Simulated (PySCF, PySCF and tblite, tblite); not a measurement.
# C₆H₁₁F: a scan of pseudorotation, part 3 of 4

PySCF and tblite. Atoms count from 0. The steps go on from the part before.

## (14) Couplings, coordinate held at 359.9: B3LYP/pcJ-1+6-31G*

What the job is given:

```
{"job": {"kind": "j", "xc": "B3LYP", "basis": {"default": "6-31G*", "H": "pcJ-1", "F": "pcJ-1"}, "nuclei": ["H", "F"], "every": 4, "pop": false}, "charge": 0, "multiplicity": 1}
C      1.807526     0.146208     0.956860
C      0.873111    -0.125159    -0.217595
C      0.028853     1.113611    -0.586668
C     -1.406258     0.785430    -0.172095
C     -1.498102    -0.722690    -0.360499
F     -1.680873    -1.019580    -1.700248
C     -0.142734    -1.238215     0.110329
H      1.243257     0.481066     1.824889
H      2.530467     0.917065     0.698580
H      2.352446    -0.755754     1.227391
H      1.478296    -0.422012    -1.077066
H      0.395242     2.012276    -0.093739
H      0.062335     1.278744    -1.663554
H     -1.572585     1.013064     0.881061
H     -2.147364     1.313993    -0.768768
H     -2.345942    -1.183778     0.157396
H     -0.187297    -1.408399     1.185945
H      0.103891    -2.179913    -0.376945
```

Standard output:

```text
coarse grid: 14424 points
cycle   1  E = -335.0793741054  dE =  6.881e-01  |g| = 6.275e-01  |ddm| = 3.351e+00
cycle   2  E = -335.0281023152  dE =  5.127e-02  |g| = 8.501e-01  |ddm| = 1.124e+00
cycle   3  E = -335.1627000820  dE = -1.346e-01  |g| = 7.224e-02  |ddm| = 6.396e-01
cycle   4  E = -335.1634069420  dE = -7.069e-04  |g| = 3.781e-02  |ddm| = 7.098e-02
cycle   5  E = -335.1636885585  dE = -2.816e-04  |g| = 6.330e-03  |ddm| = 3.275e-02
cycle   6  E = -335.1636961458  dE = -7.587e-06  |g| = 2.224e-03  |ddm| = 8.098e-03
final grid: 137944 points
cycle   7  E = -335.1273198431  dE = -7.923e-05  |g| = 1.009e-02  |ddm| = 2.975e-02
cycle   8  E = -335.1272967190  dE =  2.312e-05  |g| = 1.471e-02  |ddm| = 2.080e-02
cycle   9  E = -335.1273430895  dE = -4.637e-05  |g| = 9.678e-04  |ddm| = 1.225e-02
cycle  10  E = -335.1273432277  dE = -1.383e-07  |g| = 3.663e-04  |ddm| = 8.844e-04
cycle  11  E = -335.1273432505  dE = -2.276e-08  |g| = 5.247e-05  |ddm| = 2.938e-04
cycle  12  E = -335.1273432510  dE = -5.539e-10  |g| = 1.967e-05  |ddm| = 6.399e-05
converged SCF energy = -335.1273432510

Indirect spin-spin couplings (Hz)
  i      j    bonds     total        FC       PSO       DSO        SD
  5 F    7 H    5      0.453     0.572     0.933    -0.992    -0.060
  5 F    8 H    5      0.419     0.530     0.912    -0.976    -0.047
  5 F   11 H    4     -0.617    -0.333     1.362    -1.463    -0.183
  5 F   12 H    4      0.234     0.170    -0.433     0.647    -0.148
  5 F   13 H    3     37.278    39.140     0.231    -1.914    -0.178
  5 F   14 H    3     15.616    14.358     1.464     0.222    -0.427
  5 F   15 H    2     60.326    56.921     7.898    -0.813    -3.681
  5 F   16 H    3     38.707    40.390     0.329    -1.803    -0.208
  5 F   17 H    3     22.422    21.404     1.159     0.403    -0.544
  7 H    8 H    2    -13.168   -12.703     2.011    -2.476         -
  7 H    9 H    2    -13.253   -12.786     2.009    -2.476         -
  7 H   10 H    3     13.706    14.603     1.819    -2.716         -
  7 H   12 H    4     -0.726    -0.226     1.090    -1.589         -
  7 H   13 H    5      0.413     0.017    -1.048     1.444         -
  7 H   14 H    5     -0.280     0.012     0.659    -0.951         -
  7 H   17 H    4     -0.583    -0.162     0.906    -1.327         -
  8 H    9 H    2    -13.743   -13.246     2.088    -2.584         -
  8 H   10 H    3      4.247     4.276     0.163    -0.192         -
  8 H   11 H    4      0.243    -0.154    -0.930     1.327         -
  8 H   12 H    4     -0.442    -0.245     0.376    -0.573         -
  8 H   14 H    5     -0.174     0.152     0.819    -1.145         -
  8 H   16 H    4      0.209     0.668     1.042    -1.501         -
  8 H   17 H    4     -0.722    -0.272     1.036    -1.486         -
  9 H   10 H    3      3.615     3.684     0.239    -0.308         -
  9 H   11 H    4      0.302     0.770     1.064    -1.532         -
  9 H   12 H    4      0.472     0.944     1.140    -1.612         -
  9 H   13 H    5     -0.287    -0.032     0.549    -0.804         -
  9 H   15 H    5     -0.249     0.016     0.678    -0.942         -
  9 H   17 H    4     -0.291    -0.312    -0.138     0.159         -
 10 H   11 H    3      1.629     2.144     1.059    -1.574         -
 10 H   12 H    3     12.192    11.867    -0.630     0.954         -
 10 H   13 H    4     -1.149    -0.548     1.322    -1.922         -
 10 H   14 H    4     -0.324     0.134     1.063    -1.521         -
 10 H   15 H    4     -1.167    -0.583     1.317    -1.901         -
 10 H   16 H    3      7.032     7.756     1.456    -2.180         -
 10 H   17 H    3     10.005     9.724    -0.507     0.788         -
 11 H   12 H    2    -13.536   -13.238     1.704    -2.002         -
 11 H   13 H    3     10.142    10.025    -0.175     0.292         -
 11 H   14 H    3      0.334     0.683     0.703    -1.052         -
 11 H   16 H    4     -0.353    -0.004     0.716    -1.066         -
 11 H   17 H    4     -1.231    -0.634     1.378    -1.975         -
 12 H   13 H    3     13.077    13.930     1.676    -2.530         -
 12 H   14 H    3      8.968     8.825    -0.259     0.401         -
 12 H   15 H    4     -1.181    -0.577     1.331    -1.935         -
 12 H   16 H    4     -1.122    -0.509     1.366    -1.979         -
 12 H   17 H    4     -0.521    -0.190     0.697    -1.028         -
 13 H   14 H    2    -14.262   -13.930     1.751    -2.083         -
 13 H   15 H    3      3.846     3.765    -0.146     0.227         -
 13 H   16 H    4      1.438     1.211    -0.623     0.850         -
 14 H   15 H    3      0.570     0.845     0.542    -0.816         -
 14 H   16 H    4     -0.392     0.171     1.218    -1.781         -
 14 H   17 H    4      2.227     2.801     1.390    -1.963         -
 15 H   16 H    3      4.728     4.576    -0.302     0.454         -
 15 H   17 H    3      0.142     0.460     0.624    -0.942         -
 16 H   17 H    2    -15.324   -15.053     1.628    -1.899         -
```

Run time: 43 s. Hardware: 1 thread of Arm Neoverse V2, shared host; peak memory 1.1 GiB.

Key values: HOMO -8.44 eV, LUMO 1.16 eV; dipole 1.75 D.

## (15) Couplings, coordinate held at 72.1: B3LYP/pcJ-1+6-31G*

What the job is given:

```
{"job": {"kind": "j", "xc": "B3LYP", "basis": {"default": "6-31G*", "H": "pcJ-1", "F": "pcJ-1"}, "nuclei": ["H", "F"], "every": 4, "pop": false}, "charge": 0, "multiplicity": 1}
C      2.051989     0.037590     0.671062
C      0.786104    -0.078334    -0.163386
C     -0.054329     1.205010    -0.176364
C     -1.489652     0.757001    -0.496052
C     -1.505872    -0.769097    -0.339128
F     -1.534064    -1.363166    -1.590611
C     -0.199582    -1.125724     0.360350
H      1.807507     0.281310     1.703391
H      2.694961     0.820827     0.276170
H      2.604455    -0.899308     0.659133
H      1.053282    -0.340191    -1.191857
H     -0.018161     1.667839     0.811290
H      0.318759     1.927282    -0.899831
H     -2.213494     1.222759     0.170285
H     -1.764929     1.003805    -1.521211
H     -2.396226    -1.146484     0.175392
H     -0.325296    -1.023545     1.438853
H      0.105033    -2.145855     0.133379
```

Standard output:

```text
coarse grid: 14424 points
cycle   1  E = -335.0816983454  dE =  6.895e-01  |g| = 6.284e-01  |ddm| = 3.358e+00
cycle   2  E = -335.0310349216  dE =  5.066e-02  |g| = 8.508e-01  |ddm| = 1.123e+00
cycle   3  E = -335.1650209195  dE = -1.340e-01  |g| = 7.403e-02  |ddm| = 6.367e-01
cycle   4  E = -335.1657872594  dE = -7.663e-04  |g| = 3.810e-02  |ddm| = 7.370e-02
cycle   5  E = -335.1660759722  dE = -2.887e-04  |g| = 6.105e-03  |ddm| = 3.308e-02
cycle   6  E = -335.1660828319  dE = -6.860e-06  |g| = 2.405e-03  |ddm| = 8.080e-03
final grid: 137944 points
cycle   7  E = -335.1288522019  dE = -8.409e-05  |g| = 1.030e-02  |ddm| = 3.372e-02
cycle   8  E = -335.1288290886  dE =  2.311e-05  |g| = 1.486e-02  |ddm| = 2.118e-02
cycle   9  E = -335.1288760275  dE = -4.694e-05  |g| = 1.012e-03  |ddm| = 1.243e-02
cycle  10  E = -335.1288761807  dE = -1.532e-07  |g| = 3.677e-04  |ddm| = 9.243e-04
cycle  11  E = -335.1288762049  dE = -2.421e-08  |g| = 5.852e-05  |ddm| = 3.116e-04
cycle  12  E = -335.1288762056  dE = -7.126e-10  |g| = 1.990e-05  |ddm| = 6.830e-05
converged SCF energy = -335.1288762056

Indirect spin-spin couplings (Hz)
  i      j    bonds     total        FC       PSO       DSO        SD
  5 F    7 H    5      0.672     0.875     0.859    -1.012    -0.050
  5 F   10 H    4      0.663     0.665    -0.677     0.901    -0.227
  5 F   11 H    4      1.890     2.195     1.295    -1.519    -0.080
  5 F   12 H    4     -0.266    -0.118     0.801    -0.744    -0.205
  5 F   13 H    3     27.875    28.777     0.986    -1.597    -0.291
  5 F   14 H    3     37.936    37.611     0.456     0.741    -0.872
  5 F   15 H    2     61.204    57.940     7.845    -0.801    -3.780
  5 F   16 H    3     36.342    38.170     0.235    -1.836    -0.227
  5 F   17 H    3     18.581    17.421     1.279     0.393    -0.513
  7 H    8 H    2    -13.464   -12.984     2.044    -2.523         -
  7 H    9 H    2    -13.285   -12.803     2.047    -2.530         -
  7 H   10 H    3     12.217    13.102     1.798    -2.682         -
  7 H   11 H    4      0.190    -0.336    -1.219     1.745         -
  7 H   12 H    4     -0.510    -0.205     0.670    -0.975         -
  7 H   13 H    5     -0.169    -0.028     0.307    -0.448         -
  7 H   15 H    5     -0.264    -0.043     0.525    -0.746         -
  7 H   16 H    4      0.199    -0.301    -1.171     1.671         -
  7 H   17 H    4     -0.451    -0.201     0.518    -0.768         -
  8 H    9 H    2    -14.046   -13.543     2.117    -2.620         -
  8 H   10 H    3      3.499     3.556     0.182    -0.240         -
  8 H   13 H    5     -0.208     0.085     0.754    -1.047         -
  8 H   14 H    5     -0.232     0.011     0.621    -0.864         -
  8 H   15 H    5      0.287     0.676     0.969    -1.357         -
  8 H   16 H    4     -0.462    -0.018     1.006    -1.451         -
  8 H   17 H    4     -1.007    -0.555     1.007    -1.459         -
  9 H   10 H    3      3.582     3.620     0.142    -0.179         -
  9 H   11 H    4     -0.223     0.228     1.035    -1.486         -
  9 H   12 H    4     -1.050    -0.597     1.033    -1.486         -
  9 H   13 H    5     -0.221     0.144     0.903    -1.269         -
  9 H   15 H    5     -0.210     0.086     0.781    -1.078         -
  9 H   16 H    4     -0.300    -0.244     0.079    -0.135         -
 10 H   11 H    3     11.179    12.023     1.667    -2.510         -
 10 H   12 H    3      7.845     7.676    -0.254     0.423         -
 10 H   13 H    4     -1.193    -0.607     1.293    -1.880         -
 10 H   14 H    4     -0.231    -0.236    -0.131     0.136         -
 10 H   15 H    4     -1.183    -0.587     1.305    -1.901         -
 10 H   16 H    3     12.277    13.150     1.703    -2.575         -
 10 H   17 H    3      6.353     6.217    -0.221     0.357         -
 11 H   12 H    2    -13.249   -12.965     1.728    -2.012         -
 11 H   13 H    3     12.879    12.651    -0.401     0.629         -
 11 H   14 H    3      8.310     9.053     1.444    -2.186         -
 11 H   15 H    4     -0.377    -0.039     0.654    -0.992         -
 11 H   17 H    4     -1.093    -0.534     1.219    -1.777         -
 12 H   13 H    3      1.578     2.112     1.062    -1.596         -
 12 H   14 H    3     11.186    10.987    -0.354     0.552         -
 12 H   15 H    4     -0.959    -0.360     1.351    -1.950         -
 12 H   16 H    4     -0.898    -0.324     1.256    -1.830         -
 12 H   17 H    4      0.897     1.436     1.299    -1.838         -
 13 H   14 H    2    -16.165   -15.842     1.712    -2.035         -
 13 H   15 H    3      7.429     7.250    -0.376     0.556         -
 13 H   16 H    4      0.447     0.505     0.002    -0.060         -
 13 H   17 H    4     -1.119    -0.527     1.315    -1.907         -
 14 H   15 H    3      0.160     0.673     1.018    -1.530         -
 14 H   16 H    4     -0.407     0.202     1.328    -1.938         -
 14 H   17 H    4      1.698     2.216     1.247    -1.765         -
 15 H   16 H    3      5.120     5.005    -0.236     0.351         -
 15 H   17 H    3      0.179     0.483     0.599    -0.903         -
 16 H   17 H    2    -14.080   -13.793     1.647    -1.934         -
```

Run time: 42 s. Hardware: 1 thread of Arm Neoverse V2, shared host; peak memory 1.1 GiB.

In short: HOMO -8.42 eV, LUMO 1.23 eV; dipole 1.77 D.

## (16) Couplings, coordinate held at 143.9: B3LYP/pcJ-1+6-31G*

What the job is given:

```
{"job": {"kind": "j", "xc": "B3LYP", "basis": {"default": "6-31G*", "H": "pcJ-1", "F": "pcJ-1"}, "nuclei": ["H", "F"], "every": 4, "pop": false}, "charge": 0, "multiplicity": 1}
C      1.962332    -0.038928     0.846851
C      0.834422    -0.083626    -0.174629
C      0.009117     1.209676    -0.212569
C     -1.333965     0.771879    -0.782907
C     -1.582951    -0.563017    -0.083125
F     -2.391759    -1.381527    -0.847185
C     -0.196445    -1.192223     0.116091
H      1.567012     0.127688     1.847044
H      2.652538     0.767923     0.610423
H      2.515798    -0.975296     0.845211
H      1.268565    -0.248165    -1.165333
H     -0.128095     1.589920     0.801470
H      0.484013     1.986172    -0.809539
H     -2.132170     1.490835    -0.606594
H     -1.255170     0.593310    -1.856355
H     -2.114921    -0.429048     0.865754
H     -0.086012    -1.571028     1.131592
H     -0.085889    -2.032974    -0.567527
```

Standard output:

```text
coarse grid: 14424 points
cycle   1  E = -335.0816070649  dE =  6.872e-01  |g| = 6.214e-01  |ddm| = 3.361e+00
cycle   2  E = -335.0401611338  dE =  4.145e-02  |g| = 8.168e-01  |ddm| = 1.089e+00
cycle   3  E = -335.1629493494  dE = -1.228e-01  |g| = 6.785e-02  |ddm| = 5.995e-01
cycle   4  E = -335.1635547532  dE = -6.054e-04  |g| = 3.736e-02  |ddm| = 6.971e-02
cycle   5  E = -335.1638341138  dE = -2.794e-04  |g| = 5.772e-03  |ddm| = 3.349e-02
cycle   6  E = -335.1638401233  dE = -6.010e-06  |g| = 2.424e-03  |ddm| = 7.643e-03
final grid: 137944 points
cycle   7  E = -335.1269328651  dE = -7.954e-05  |g| = 9.920e-03  |ddm| = 2.873e-02
cycle   8  E = -335.1269107886  dE =  2.208e-05  |g| = 1.429e-02  |ddm| = 2.091e-02
cycle   9  E = -335.1269557502  dE = -4.496e-05  |g| = 1.127e-03  |ddm| = 1.250e-02
cycle  10  E = -335.1269559435  dE = -1.933e-07  |g| = 3.294e-04  |ddm| = 9.412e-04
cycle  11  E = -335.1269559619  dE = -1.836e-08  |g| = 6.337e-05  |ddm| = 2.810e-04
cycle  12  E = -335.1269559627  dE = -8.539e-10  |g| = 2.139e-05  |ddm| = 7.373e-05
converged SCF energy = -335.1269559627

Indirect spin-spin couplings (Hz)
  i      j    bonds     total        FC       PSO       DSO        SD
  5 F    8 H    5      2.376     2.672     0.746    -1.053     0.011
  5 F    9 H    5      0.400     0.381     0.721    -0.783     0.081
  5 F   10 H    4     -0.815    -0.705     0.746    -0.600    -0.257
  5 F   11 H    4     -2.187    -1.449     0.448    -1.294     0.108
  5 F   12 H    4      1.342     1.715     0.947    -1.343     0.023
  5 F   13 H    3     -0.961    -1.644     1.564    -0.723    -0.158
  5 F   14 H    3     23.994    23.400     0.776     0.421    -0.604
  5 F   15 H    2     62.864    58.648     8.708    -0.828    -3.663
  5 F   16 H    3      8.107     8.166     1.279    -1.074    -0.264
  5 F   17 H    3     32.479    32.402     0.206     0.659    -0.788
  7 H    8 H    2    -13.288   -12.807     2.041    -2.521         -
  7 H    9 H    2    -13.225   -12.745     2.050    -2.530         -
  7 H   10 H    3     12.424    13.318     1.835    -2.729         -
  7 H   11 H    4      0.175    -0.349    -1.223     1.747         -
  7 H   12 H    4     -0.509    -0.203     0.670    -0.976         -
  7 H   13 H    5     -0.312    -0.084     0.544    -0.773         -
  7 H   17 H    4     -0.620    -0.210     0.886    -1.296         -
  8 H    9 H    2    -14.014   -13.510     2.114    -2.618         -
  8 H   10 H    3      3.465     3.508     0.198    -0.241         -
  8 H   11 H    4     -0.213    -0.240    -0.099     0.126         -
  8 H   13 H    5     -0.227     0.060     0.753    -1.040         -
  8 H   14 H    5     -0.196     0.045     0.617    -0.858         -
  8 H   15 H    5     -0.264     0.040     0.725    -1.030         -
  8 H   17 H    4     -0.829    -0.380     1.037    -1.486         -
  9 H   10 H    3      3.935     3.990     0.196    -0.251         -
  9 H   11 H    4     -0.299     0.156     1.024    -1.480         -
  9 H   12 H    4     -1.026    -0.569     1.040    -1.496         -
  9 H   14 H    5     -0.367    -0.074     0.747    -1.040         -
  9 H   15 H    5     -0.264    -0.013     0.617    -0.868         -
  9 H   17 H    4     -0.296    -0.307    -0.128     0.139         -
 10 H   11 H    3     11.041    11.888     1.701    -2.548         -
 10 H   12 H    3      7.190     7.019    -0.183     0.354         -
 10 H   13 H    4     -1.025    -0.495     1.170    -1.699         -
 10 H   14 H    4      0.173    -0.130    -0.771     1.075         -
 10 H   15 H    4     -1.075    -0.466     1.300    -1.909         -
 10 H   16 H    3      7.269     7.986     1.458    -2.175         -
 10 H   17 H    3     12.566    12.255    -0.570     0.881         -
 11 H   12 H    2    -12.912   -12.612     1.738    -2.039         -
 11 H   13 H    3      6.430     6.387    -0.018     0.061         -
 11 H   14 H    3     14.285    15.168     1.725    -2.608         -
 11 H   15 H    4      0.163    -0.081    -0.626     0.870         -
 11 H   16 H    4     -0.235    -0.197    -0.011    -0.027         -
 11 H   17 H    4     -1.159    -0.559     1.309    -1.909         -
 12 H   13 H    3      0.450     0.736     0.611    -0.898         -
 12 H   14 H    3      7.216     7.186    -0.004     0.033         -
 12 H   15 H    4     -1.274    -0.737     1.181    -1.718         -
 12 H   16 H    4     -1.209    -0.624     1.313    -1.899         -
 12 H   17 H    4      0.809     1.287     1.105    -1.583         -
 13 H   14 H    2    -12.900   -12.573     1.691    -2.017         -
 13 H   15 H    3      7.533     7.419    -0.241     0.355         -
 13 H   17 H    4     -1.159    -0.559     1.355    -1.955         -
 14 H   15 H    3      8.659     9.553     1.674    -2.568         -
 14 H   16 H    4     -1.021    -0.412     1.330    -1.939         -
 14 H   17 H    4      0.240     0.265    -0.024    -0.001         -
 15 H   16 H    3     11.221    10.969    -0.570     0.822         -
 15 H   17 H    3      4.747     5.476     1.430    -2.158         -
 16 H   17 H    2    -15.527   -15.276     1.574    -1.825         -
```

It took 43 s on 1 thread of Arm Neoverse V2, shared host; peak memory 1.1 GiB.

Key values: HOMO -8.38 eV, LUMO 1.16 eV; dipole 1.94 D.

(Continued in part 4 of 4.)
